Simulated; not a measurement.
# HfGeRu: from a guess to a relaxed structure

Aim: relax a trial structure of HfGeRu and see where it ends.

Program: an electronic-structure code. Level of theory: DFT PBE, scalar-relativistic, plane waves, PAW. These are calculated values, not measurements.

1 further run of the same task is left out (it didn't finish).

**1. The starting structure**

The structure is orthorhombic, space group Immm (No. 71). Conventional cell: a = 4.380 Å, b = 4.677 Å, c = 5.029 Å, α = 90.00°, β = 90.00°, γ = 90.00°. Hf (site symmetry mmm) has 2 Ru at 2.19 Å and 2 Ge at 2.51 Å as nearest neighbours. Ge (site symmetry mmm) is surrounded by 2 Ru at 2.34 Å and 2 Hf at 2.51 Å. Ru (site symmetry mmm) has 2 Hf at 2.19 Å and 2 Ge at 2.34 Å as nearest neighbours.

Structure file:

```cif
data_structure
_symmetry_space_group_name_H-M 'P 1'
_symmetry_Int_Tables_number 1
_cell_length_a 4.0728
_cell_length_b 4.0728
_cell_length_c 4.0728
_cell_angle_alpha 114.952
_cell_angle_beta 109.909
_cell_angle_gamma 103.746
_cell_volume 51.51
loop_
_atom_site_label
_atom_site_type_symbol
_atom_site_fract_x
_atom_site_fract_y
_atom_site_fract_z
_atom_site_occupancy
Hf1 Hf 0.50000 0.00000 0.50000 1
Ge1 Ge 0.00000 0.50000 0.50000 1
Ru1 Ru 0.50000 0.50000 0.00000 1
```

A structure generator made this guess: random cell by space group and Wyckoff sites (Immm, No. 71). The dimensions are guesses.

**2. Probe: one point on a coarse mesh**

Input file input.yaml:

```yaml
crystal:
  lattice:
    - [-2.18976203, 2.33872714, 2.51460018]
    - [2.18976203, -2.33872714, 2.51460018]
    - [2.18976203, 2.33872714, -2.51460018]
  atoms:
    - { symbol: Hf, position: [0.5, 0.0, 0.5] }
    - { symbol: Ge, position: [0.0, 0.5, 0.5] }
    - { symbol: Ru, position: [0.5, 0.5, 0.0] }
basis:
  ecutwfc: 420
kpoints:
  mp_grid: { grid: [6, 6, 6] }
hamiltonian:
  xc: pbe
scf:
  occupations: { method: gaussian, width: 0.1 }
  lower_state_search: "off"
output:
  forces: true
  stress: true
  eigenvalues: true
```

Run with:

```bash
> dft run input.yaml --threads 1 --pin off --max-ram 2560MiB --backend cpu --events-out ev --progress --plain --runs-dir out
```

Output, cut to the lines that bear on the results:

```text
[...]
SCF converged after 9 iterations
Free energy (F): -25892.109223 eV
[...]
E sigma→0 (E₀):  -25892.103031 eV
Entropy (-TS):   -0.012383 eV (-4.128 meV/atom)
Fermi energy:    18.889656 eV
[...]
--- Forces (eV/Å), atoms counted from 1 ---
  atom   1  Hf     0.00000000     0.00000000     0.00000000
  atom   2  Ge     0.00000000     0.00000000     0.00000000
  atom   3  Ru     0.00000000     0.00000000     0.00000000
[...]
--- Stress (GPa, compression-positive) ---
       81.908011       0.000000       0.000000
        0.000000      16.870170       0.000000
        0.000000       0.000000      24.423793
  P = ⅓ Tr σ = 41.0673 GPa (410.673 kbar)
--- Band table (eV; the first three rows and the last of 46) ---
[...]
```

Wall time 6.2 s (1 thread of Intel Xeon Platinum 8259CL at 2.50GHz (Skylake/Cascade Lake), shared host); peak memory 0.45 GiB.

From the probe: pressure 41.1 GPa, largest force 0.00 eV/Å, gap on this mesh none (metal). A guess like this is first relaxed loosely on the coarse mesh.

**3. Rough relaxation on the coarse mesh**

Changes to input.yaml since step 2:

```diff
@@ -22 +22,6 @@
   eigenvalues: true
+relax:
+  adjacent_minimum: "off"
+  f_tol: 0.04
+  max_steps: 70
+  cell: { stress_tol: 0.4 }
```

Run with:

```bash
> dft run input.yaml --threads 1 --pin off --max-ram 2560MiB --backend cpu --events-out ev --progress --plain --runs-dir out
```

Output:

```text
Warning: RAYON_NUM_THREADS=1 ignored (pool sized by the plan → 1); use --threads N
Engine: dft, x86_64-unknown-linux-gnu
Pseudopotentials: kind: paw
Pseudopotential: Hf, paw, valence charge 26, recommended cutoff 420 eV (normal), Hf.paw
Pseudopotential: Ge, paw, valence charge 14, recommended cutoff 420 eV (normal), Ge.paw
Pseudopotential: Ru, paw, valence charge 16, recommended cutoff 420 eV (normal), Ru.paw
Functional definition: PBE
  parameter kappa = 0.804
  parameter beta = 0.06672455060314922
  exchange = pbe_x(kappa = kappa, mu = beta*pi^2/3)
  correlation = pbe_c(beta = beta)
Crystal: 3 atoms, lattice volume = 51.512 Å³
Basis set: ecut = 420 eV, 1017 PW (Γ), exchange–correlation on 60×60×60 points (8 copies of the dense FFT grid, shifted against one another)
Bands: 34, of which v1, the nominal top of the filled ones, is band 28 counted from 1 (27 counted from 0)
Symmetry: 8 space group operations
Space group: Immm (ITA 71), of the structure as read, at distance tolerance 3.7e-5 Å
k-points: 46 of 216
Non-local potential: Hf, projectors of the file, l = 0: 3, l = 1: 2, l = 2: 2, l = 3: 3
Non-local potential: Ge, projectors of the file, l = 0: 2, l = 1: 2, l = 2: 3, l = 3: 1
Non-local potential: Ru, projectors of the file, l = 0: 3, l = 1: 2, l = 2: 2, l = 3: 1
PAW form: soft (Blöchl's): semilocal exchange-correlation on the pseudo side does not see the compensation charge
PAW one-centre angular grid: Hf, 590 points (default); XC on 64 Gauss nodes
PAW one-centre angular grid: Ge, 590 points (default); XC on 64 Gauss nodes
PAW one-centre angular grid: Ru, 590 points (default); XC on 64 Gauss nodes
Initial density: superposition of atomic densities (neutral atoms: chi_scale 0, normalization atom), corrected by the library's trained network
Initial wavefunctions: pseudopotential atomic-orbital guess
Functional: x = pbe(κ = 0.804, μ = 0.2195149727645171), c = pbe(β = 0.06672455060314922)
SCF iter   1: F=—  HF=-25892.127952 eV  |F-HF|=—  |Δ(HF+E_count)|=         —  Δρ=1.18e-2  dr2=9.20e-2  ethr=1.77e-3  ⟨swp⟩=5.5  Hψ=5548  notcnv=0  defer=1
preconditioner: auto → Kerker (q_TF=auto, 2.767 Å⁻¹)  [metal: Δε(μ)=0.025 eV  Ē_g=17.504 eV  σ=0.100 eV  W_gap=0.14  n_scr=16 (ndim 8)  ℏωp=35.1 eV  f_vac=0.000  D(μ)=1.88/eV (n_scr^D=14)]
SCF iter   2: F=—  HF=-25892.116377 eV  |F-HF|=—  |Δ(HF+E_count)|=   1.16e-2  Δρ=6.62e-3  dr2=2.91e-2  ethr=1.64e-4  ⟨swp⟩=1.0  Hψ=1932  notcnv=0  defer=1
SCF iter   3: F=—  HF=-25892.110231 eV  |F-HF|=—  |Δ(HF+E_count)|=   6.15e-3  Δρ=1.56e-3  dr2=1.68e-3  ethr=5.19e-5  ⟨swp⟩=2.0  Hψ=2131  notcnv=0  defer=1
SCF iter   4: F=—  HF=-25892.109375 eV  |F-HF|=—  |Δ(HF+E_count)|=   8.57e-4  Δρ=9.16e-4  dr2=4.06e-4  ethr=2.99e-6  ⟨swp⟩=2.0  Hψ=2745  notcnv=0  defer=1
SCF iter   5: F=—  HF=-25892.109231 eV  |F-HF|=—  |Δ(HF+E_count)|=   1.44e-4  Δρ=2.65e-4  dr2=4.27e-5  ethr=7.25e-7  ⟨swp⟩=2.0  Hψ=2158  notcnv=0  defer=1
SCF iter   6: F=—  HF=-25892.109225 eV  |F-HF|=—  |Δ(HF+E_count)|=   5.57e-6  Δρ=1.17e-4  dr2=8.84e-6  ethr=7.62e-8  ⟨swp⟩=2.0  Hψ=2272  notcnv=0  defer=2
SCF iter   7: F=—  HF=-25892.109223 eV  |F-HF|=—  |Δ(HF+E_count)|=   2.09e-6  Δρ=5.17e-5  dr2=1.72e-6  ethr=1.58e-8  ⟨swp⟩=2.0  Hψ=2394  notcnv=0  defer=2
SCF iter   8: F=—  HF=-25892.109223 eV  |F-HF|=—  |Δ(HF+E_count)|=   9.60e-8  Δρ=2.00e-5  dr2=2.63e-7  ethr=3.07e-9  ⟨swp⟩=2.2  Hψ=2087  notcnv=0  defer=2
SCF iter   9: F=-25892.109223 eV  HF=-25892.109223 eV  |F-HF|=4.35e-9  |Δ(HF+E_count)|=   2.41e-8  Δρ=5.06e-6  dr2=1.60e-8  ethr=1.79e-10  ⟨swp⟩=7.8  Hψ=6358  notcnv=0
SCF 1 converged in 9 iterations: F = -25892.109223 eV  dr2 = 1.60e-8
relax step   1: F+E_penalty+E_count = -25892.10922287 eV  Δ(F+E_penalty+E_count) = +0.000e0 eV  max|allowed force component| = 6.830e-29 eV/Å  Δτ_max = 0.0000 Å  P = +41.067 GPa  Ω = 51.512 Å³  (9 SCF iters, dr2 threshold 1.00e-7 eV, accepted)
Crystal: 3 atoms, lattice volume = 55.590 Å³
Basis set: ecut = 420 eV, 1057 PW (Γ), exchange–correlation on 60×60×60 points (8 copies of the dense FFT grid, shifted against one another)
Initial density: handed on by an earlier stage of this run
Initial wavefunctions: those handed on with the density
iter 1 solved again at ethr=1.87e-4 eV; its pass at ethr=3.10e-3 eV (dr2=1.05e-1 eV) is discarded
SCF iter   1: F=—  HF=-25893.277176 eV  |F-HF|=—  |Δ(HF+E_count)|=         —  Δρ=1.05e-2  dr2=1.05e-1  ethr=1.87e-4  ⟨swp⟩=2.0  Hψ=7629  notcnv=0
preconditioner: auto → Kerker (q_TF=auto, 2.732 Å⁻¹)  [metal: Δε(μ)=0.043 eV  Ē_g=17.184 eV  σ=0.100 eV  W_gap=0.24  n_scr=16 (ndim 8)  ℏωp=33.8 eV  f_vac=0.000  D(μ)=1.68/eV (n_scr^D=12)]
SCF iter   2: F=—  HF=-25893.263019 eV  |F-HF|=—  |Δ(HF+E_count)|=   1.42e-2  Δρ=6.38e-3  dr2=4.27e-2  ethr=1.87e-4  ⟨swp⟩=1.0  Hψ=1564  notcnv=0
SCF iter   3: F=—  HF=-25893.252411 eV  |F-HF|=—  |Δ(HF+E_count)|=   1.06e-2  Δρ=1.21e-3  dr2=1.26e-3  ethr=7.62e-5  ⟨swp⟩=2.0  Hψ=1936  notcnv=0
SCF iter   4: F=—  HF=-25893.252337 eV  |F-HF|=—  |Δ(HF+E_count)|=   7.49e-5  Δρ=5.93e-4  dr2=2.24e-4  ethr=2.24e-6  ⟨swp⟩=2.0  Hψ=2716  notcnv=0
SCF iter   5: F=—  HF=-25893.252155 eV  |F-HF|=—  |Δ(HF+E_count)|=   1.81e-4  Δρ=3.64e-4  dr2=7.41e-5  ethr=3.99e-7  ⟨swp⟩=2.0  Hψ=2800  notcnv=0
SCF iter   6: F=—  HF=-25893.252148 eV  |F-HF|=—  |Δ(HF+E_count)|=   7.34e-6  Δρ=1.11e-4  dr2=1.36e-5  ethr=1.32e-7  ⟨swp⟩=3.0  Hψ=3069  notcnv=0
SCF iter   7: F=—  HF=-25893.252144 eV  |F-HF|=—  |Δ(HF+E_count)|=   4.42e-6  Δρ=5.37e-5  dr2=2.72e-6  ethr=2.42e-8  ⟨swp⟩=2.0  Hψ=2594  notcnv=0
SCF iter   8: F=—  HF=-25893.252142 eV  |F-HF|=—  |Δ(HF+E_count)|=   1.31e-6  Δρ=3.20e-5  dr2=9.38e-7  ethr=4.85e-9  ⟨swp⟩=2.0  Hψ=2744  notcnv=0
SCF iter   9: F=-25893.252142 eV  HF=-25893.252142 eV  |F-HF|=2.96e-8  |Δ(HF+E_count)|=   1.73e-7  Δρ=1.13e-5  dr2=1.04e-7  ethr=5.36e-10  ⟨swp⟩=3.7  Hψ=6761  notcnv=0
SCF 2 converged in 9 iterations: F = -25893.252142 eV  dr2 = 1.04e-7
relax step   2: F+E_penalty+E_count = -25893.25214209 eV  Δ(F+E_penalty+E_count) = -1.143e0 eV  max|allowed force component| = 8.419e-30 eV/Å  Δτ_max = 0.0000 Å  P = +21.595 GPa  Ω = 55.590 Å³  energy of the carried Pulay correction = -3.813e-3 eV  (9 SCF iters, dr2 threshold 3.00e-7 eV, accepted)
Crystal: 3 atoms, lattice volume = 59.858 Å³
Basis set: ecut = 420 eV, 1163 PW (Γ), exchange–correlation on 60×60×60 points (8 copies of the dense FFT grid, shifted against one another)
iter 1 solved again at ethr=2.62e-4 eV; its pass at ethr=3.10e-3 eV (dr2=1.47e-1 eV) is discarded
SCF iter   1: F=—  HF=-25893.857789 eV  |F-HF|=—  |Δ(HF+E_count)|=         —  Δρ=1.11e-2  dr2=1.49e-1  ethr=2.62e-4  ⟨swp⟩=2.0  Hψ=7908  notcnv=0
preconditioner: auto → Kerker (q_TF=auto, 2.698 Å⁻¹)  [metal: Δε(μ)=0.039 eV  Ē_g=16.914 eV  σ=0.100 eV  W_gap=0.22  n_scr=18 (ndim 8)  ℏωp=32.6 eV  f_vac=0.000  D(μ)=2.02/eV (n_scr^D=14)]
SCF iter   2: F=—  HF=-25893.836448 eV  |F-HF|=—  |Δ(HF+E_count)|=   2.13e-2  Δρ=6.90e-3  dr2=6.15e-2  ethr=2.62e-4  ⟨swp⟩=1.0  Hψ=1565  notcnv=0
SCF iter   3: F=—  HF=-25893.820743 eV  |F-HF|=—  |Δ(HF+E_count)|=   1.57e-2  Δρ=1.33e-3  dr2=1.96e-3  ethr=1.10e-4  ⟨swp⟩=2.0  Hψ=2207  notcnv=0
SCF iter   4: F=—  HF=-25893.820451 eV  |F-HF|=—  |Δ(HF+E_count)|=   2.92e-4  Δρ=8.62e-4  dr2=5.87e-4  ethr=3.50e-6  ⟨swp⟩=2.2  Hψ=2930  notcnv=0
SCF iter   5: F=—  HF=-25893.820307 eV  |F-HF|=—  |Δ(HF+E_count)|=   1.44e-4  Δρ=3.59e-4  dr2=1.48e-4  ethr=1.05e-6  ⟨swp⟩=2.0  Hψ=1906  notcnv=0
SCF iter   6: F=—  HF=-25893.820283 eV  |F-HF|=—  |Δ(HF+E_count)|=   2.34e-5  Δρ=1.57e-4  dr2=2.64e-5  ethr=2.65e-7  ⟨swp⟩=2.0  Hψ=2474  notcnv=0
SCF iter   7: F=—  HF=-25893.820275 eV  |F-HF|=—  |Δ(HF+E_count)|=   8.49e-6  Δρ=7.47e-5  dr2=6.46e-6  ethr=4.71e-8  ⟨swp⟩=2.0  Hψ=2474  notcnv=0
SCF iter   8: F=—  HF=-25893.820274 eV  |F-HF|=—  |Δ(HF+E_count)|=   6.32e-7  Δρ=3.18e-5  dr2=1.00e-6  ethr=1.15e-8  ⟨swp⟩=2.0  Hψ=2775  notcnv=0
SCF iter   9: F=-25893.820274 eV  HF=-25893.820274 eV  |F-HF|=3.50e-9  |Δ(HF+E_count)|=   1.48e-7  Δρ=7.11e-6  dr2=3.48e-8  ethr=5.36e-10  ⟨swp⟩=6.2  Hψ=7500  notcnv=0
SCF 3 converged in 9 iterations: F = -25893.820274 eV  dr2 = 3.48e-8
relax step   3: F+E_penalty+E_count = -25893.82027396 eV  Δ(F+E_penalty+E_count) = -5.681e-1 eV  max|allowed force component| = 1.683e-29 eV/Å  Δτ_max = 0.0000 Å  P = +7.411 GPa  Ω = 59.858 Å³  energy of the carried Pulay correction = -7.548e-3 eV  (9 SCF iters, dr2 threshold 3.00e-7 eV, accepted)
[... 13 lines left out ...]
relax step   4: F+E_penalty+E_count = -25893.95052252 eV  Δ(F+E_penalty+E_count) = -1.302e-1 eV  max|allowed force component| = 1.676e-29 eV/Å  Δτ_max = 0.0000 Å  P = +1.396 GPa  Ω = 62.355 Å³  energy of the carried Pulay correction = -9.731e-3 eV  (8 SCF iters, dr2 threshold 3.00e-7 eV, accepted)
[... 12 lines left out ...]
relax step   5: F+E_penalty+E_count = -25893.96280133 eV  Δ(F+E_penalty+E_count) = -1.228e-2 eV  max|allowed force component| = 6.574e-29 eV/Å  Δτ_max = 0.0000 Å  P = +0.639 GPa  Ω = 62.681 Å³  energy of the carried Pulay correction = -1.034e-2 eV  (7 SCF iters, dr2 threshold 3.00e-7 eV, accepted)
[... 11 lines left out ...]
relax step   6: F+E_penalty+E_count = -25893.96450357 eV  Δ(F+E_penalty+E_count) = -1.702e-3 eV  max|allowed force component| = 1.689e-29 eV/Å  Δτ_max = 0.0000 Å  P = -0.048 GPa  Ω = 62.991 Å³  energy of the carried Pulay correction = -1.049e-2 eV  (6 SCF iters, dr2 threshold 3.00e-7 eV, accepted)
[... 12 lines left out ...]
relax step   7: F+E_penalty+E_count = -25893.98929911 eV  Δ(F+E_penalty+E_count) = -2.480e-2 eV  max|allowed force component| = 1.315e-31 eV/Å  Δτ_max = 0.0000 Å  P = +0.562 GPa  Ω = 62.991 Å³  stress off target by 1.23e0 GPa  SCF on the basis re-selected at this cell (its energy is not comparable with the rows above)  (8 SCF iters)
[... 11 lines left out ...]
relax step   8: F+E_penalty+E_count = -25893.99035895 eV  Δ(F+E_penalty+E_count) = -1.060e-3 eV  max|allowed force component| = 3.984e-28 eV/Å  Δτ_max = 0.0000 Å  P = +0.128 GPa  Ω = 63.245 Å³  energy of the carried Pulay correction = -8.558e-5 eV  (6 SCF iters, dr2 threshold 3.00e-7 eV, accepted)
iter 1 solved again at ethr=9.63e-8 eV; its pass at ethr=3.10e-3 eV (dr2=5.39e-5 eV) is discarded
SCF iter   1: F=—  HF=-25893.990207 eV  |F-HF|=—  |Δ(HF+E_count)|=         —  Δρ=2.46e-4  dr2=8.48e-7  ethr=9.63e-8  ⟨swp⟩=3.0  Hψ=9674  notcnv=0
preconditioner: auto → Kerker (q_TF=auto, 2.674 Å⁻¹)  [metal: Δε(μ)=0.023 eV  Ē_g=16.738 eV  σ=0.100 eV  W_gap=0.13  n_scr=18 (ndim 8)  ℏωp=31.7 eV  f_vac=0.001  D(μ)=2.01/eV (n_scr^D=14)]
SCF iter   2: F=—  HF=-25893.990388 eV  |F-HF|=—  |Δ(HF+E_count)|=   1.81e-4  Δρ=1.25e-4  dr2=2.51e-7  ethr=1.51e-9  ⟨swp⟩=1.9  Hψ=1820  notcnv=0
SCF iter   3: F=—  HF=-25893.990449 eV  |F-HF|=—  |Δ(HF+E_count)|=   6.09e-5  Δρ=7.63e-6  dr2=1.64e-8  ethr=4.49e-10  ⟨swp⟩=1.1  Hψ=1568  notcnv=0
SCF iter   4: F=—  HF=-25893.990449 eV  |F-HF|=—  |Δ(HF+E_count)|=   1.53e-7  Δρ=2.63e-6  dr2=7.39e-9  ethr=2.93e-11  ⟨swp⟩=2.0  Hψ=2243  notcnv=0
SCF iter   5: F=—  HF=-25893.990449 eV  |F-HF|=—  |Δ(HF+E_count)|=   7.15e-9  Δρ=1.33e-6  dr2=2.17e-9  ethr=1.32e-11  ⟨swp⟩=2.0  Hψ=1895  notcnv=0
SCF iter   6: F=-25893.990449 eV  HF=-25893.990449 eV  |F-HF|=1.49e-10  |Δ(HF+E_count)|=  5.57e-10  Δρ=6.13e-7  dr2=4.64e-10  ethr=3.43e-12  ⟨swp⟩=4.0  Hψ=5311  notcnv=0
SCF 9 converged in 6 iterations: F = -25893.990449 eV  dr2 = 4.64e-10
relax step   9: F+E_penalty+E_count = -25893.99044924 eV  Δ(F+E_penalty+E_count) = -9.029e-5 eV  max|allowed force component| = 4.234e-28 eV/Å  Δτ_max = 0.0000 Å  P = +0.125 GPa  Ω = 63.245 Å³  stress off target by 2.40e-1 GPa  SCF on the basis re-selected at this cell (its energy is not comparable with the rows above)  (6 SCF iters)
basis re-selected at this cell: Δ(F+E_penalty+E_count) = -9.029e-5 eV, ΔP = -0.003 GPa vs the last step (what re-selecting the basis moved, of the pressure what is left beyond the Pulay correction that the steps carried, after the strain that the cell walked since its last selection, with what the two solves' SCF thresholds leave and, on support functions, any second-order correction that the steps lacked; it is no measure of the basis error at this ecutwfc). This SCF's stress stands 2.40e-1 GPa from its target on what of the cell is left free (relax.cell.stress_tol is 4.00e-1 GPa) and its largest allowed force component is 4.23e-28 eV/Å (relax.f_tol is 4.00e-2 eV/Å): within both
SCF converged after 6 iterations
Free energy (F): -25893.990449 eV
Harris-Foulkes:  -25893.990449 eV  (|F-HF|=1.49e-10)
Internal energy: -25893.980375 eV  (E = F + TS)
E sigma→0 (E₀):  -25893.985412 eV
Entropy (-TS):   -0.010074 eV (-3.358 meV/atom)
Fermi energy:    14.740551 eV
--- Per-component energies (eV) ---
  E_band       = -354.931577
  E_kinetic    = 1051.244530
  E_local      = -9999.594332  (includes V_loc(G=0)·N_el)
  E_nonlocal   = -480.154986
  E_hartree    = 4376.174873
  E_xc         = -564.987752
  E_vxc        = -568.397122  (∫ρ·V_xc dr)
  E_paw        = -12407.944853  (= ΣΔE_a)
  E_vpaw       = 889.619432  (= ΣTr[D̂ρ^β])
  E_aug_tail   = 0.000128  (compensation charges beyond the density's cutoff)
  E_ewald      = -7868.717984
  E_smearing   = -0.010074  (= −TS)
  E_closure    = 0.000000  (closes the sum)
  Σ components = -25893.990449   (vs F -25893.990449, Δ=0.00e0)
--- Forces (eV/Å), atoms counted from 1 ---
  atom   1  Hf    -0.00000000     0.00000000     0.00000000
  atom   2  Ge     0.00000000    -0.00000000     0.00000000
  atom   3  Ru    -0.00000000     0.00000000    -0.00000000
  max |Σ_I F_I| component: 6.47e-28 eV/Å
--- Stress (GPa, compression-positive) ---
        0.240356      -0.000000      -0.000000
       -0.000000       0.021085       0.000000
       -0.000000       0.000000       0.113100
  P = ⅓ Tr σ = 0.1248 GPa (1.248 kbar)
--- Band table (eV; the first three rows and the last of 46) ---
  k-point 0: bands = ["-57.2048", "-47.9276", "-27.4477", "-27.4137", "-27.0629", "-16.6780", "-16.5183", "-16.4673", "-9.6436", "-9.6128", "-9.5760", "-9.5662", "-9.5054", "2.0567", "2.0598", "2.0794", "2.1140", "2.1146", "2.1680", "2.1730", "4.5445", "10.7937", "11.4683", "11.5910", "12.2019", "12.8998", "15.2991", "15.3123", "15.4632", "15.4975", "17.1805", "18.1848", "18.3106", "18.5769"]
  k-point 1: bands = ["-57.2046", "-47.9282", "-27.4502", "-27.4039", "-27.0633", "-16.6810", "-16.5208", "-16.4984", "-9.6430", "-9.6123", "-9.5661", "-9.5646", "-9.5040", "2.0553", "2.0582", "2.0797", "2.1138", "2.1138", "2.1671", "2.1703", "4.8472", "11.0491", "11.4011", "11.7450", "12.1685", "12.7515", "13.5610", "15.5562", "15.8130", "16.7873", "16.9054", "17.6998", "17.9540", "18.7310"]
  k-point 2: bands = ["-57.2042", "-47.9293", "-27.4554", "-27.3842", "-27.0640", "-16.6871", "-16.5601", "-16.5259", "-9.6422", "-9.6114", "-9.5618", "-9.5461", "-9.5010", "2.0523", "2.0551", "2.0803", "2.1121", "2.1133", "2.1653", "2.1655", "5.5752", "10.6862", "11.5487", "11.7314", "12.5553", "12.7108", "13.4284", "15.0711", "15.9974", "16.6151", "16.8200", "17.2925", "17.3120", "17.8193"]
  k-point 45: bands = ["-57.2046", "-47.9272", "-27.4500", "-27.4167", "-27.0661", "-16.6881", "-16.5331", "-16.4789", "-9.6445", "-9.6093", "-9.5763", "-9.5635", "-9.5022", "2.0539", "2.0615", "2.0818", "2.1091", "2.1174", "2.1693", "2.1729", "5.6608", "11.0059", "12.3524", "12.4189", "12.8831", "12.9560", "13.1365", "13.2180", "13.5102", "15.4287", "17.1771", "17.2066", "18.4142", "18.4983"]
--- Relaxed structure (7 steps of the walk, 7 accepted, 2 SCFs on fresh bases) ---
  F+E_penalty+E_count = -25893.99044924 eV   max|allowed force component| = 4.234e-28 eV/Å   (the final SCF, on the basis selected at the relaxed cell)
  cell:  # Å, volume = 63.2454 Å³
    - [-2.5213402579112003, 2.3534807179838, 2.664569525953634]
    - [2.5213402579112003, -2.3534807179838, 2.664569525953634]
    - [2.5213402579112003, 2.3534807179838, -2.664569525953634]
  atoms:
    - { symbol: Hf, position: [0.5000000000000001, 2.4238200002886984e-36, 0.5000000000000001] }
    - { symbol: Ge, position: [-2.4378440311486135e-36, 0.5, 0.5] }
    - { symbol: Ru, position: [0.5, 0.5, 0.0] }
```

Run time: 62 s. Hardware: 1 thread of Intel Xeon Platinum 8259CL at 2.50GHz (Skylake/Cascade Lake), shared host; peak memory 0.49 GiB.

Step by step:

| step | E - E(step 1) (eV/cell) | largest force component (eV/Å) | pressure (GPa) | volume (Å³) |
| --- | --- | --- | --- | --- |
| 1 | 0.0000 | 0.0000 | 41.07 | 51.51 |
| 2 | -1.1429 | 0.0000 | 21.60 | 55.59 |
| 3 | -1.7111 | 0.0000 | 7.41 | 59.86 |
| 4 | -1.8413 | 0.0000 | 1.40 | 62.35 |
| 5 | -1.8536 | 0.0000 | 0.64 | 62.68 |
| 6 | -1.8553 | 0.0000 | -0.05 | 62.99 |
| 7 | -1.8801 | 0.0000 | 0.56 | 62.99 |
| 8 | -1.8811 | 0.0000 | 0.13 | 63.25 |
| 9 | -1.8812 | 0.0000 | 0.12 | 63.25 |

Step 1 is the start. Steps 7, 9 each repeat the geometry before them on a plane-wave basis chosen anew, so the energy can jump there without any move.

Lengths and angles in the start's conventional setting:

|  | before | after | change |
| --- | --- | --- | --- |
| a (Å) | 4.380 | 5.043 | +15.1 % |
| b (Å) | 4.677 | 4.707 | +0.6 % |
| c (Å) | 5.029 | 5.329 | +6.0 % |
| volume (Å³/atom) | 17.17 | 21.08 | +22.8 % |
| shortest distance (Å) | 2.190 | 2.353 | +7.5 % |
| space group (0.01 Å) | Immm | Immm | same |

The run keeps the 8 symmetry operations of the start, so it could not have lowered the symmetry.

(Continued in part 2 of 2.)
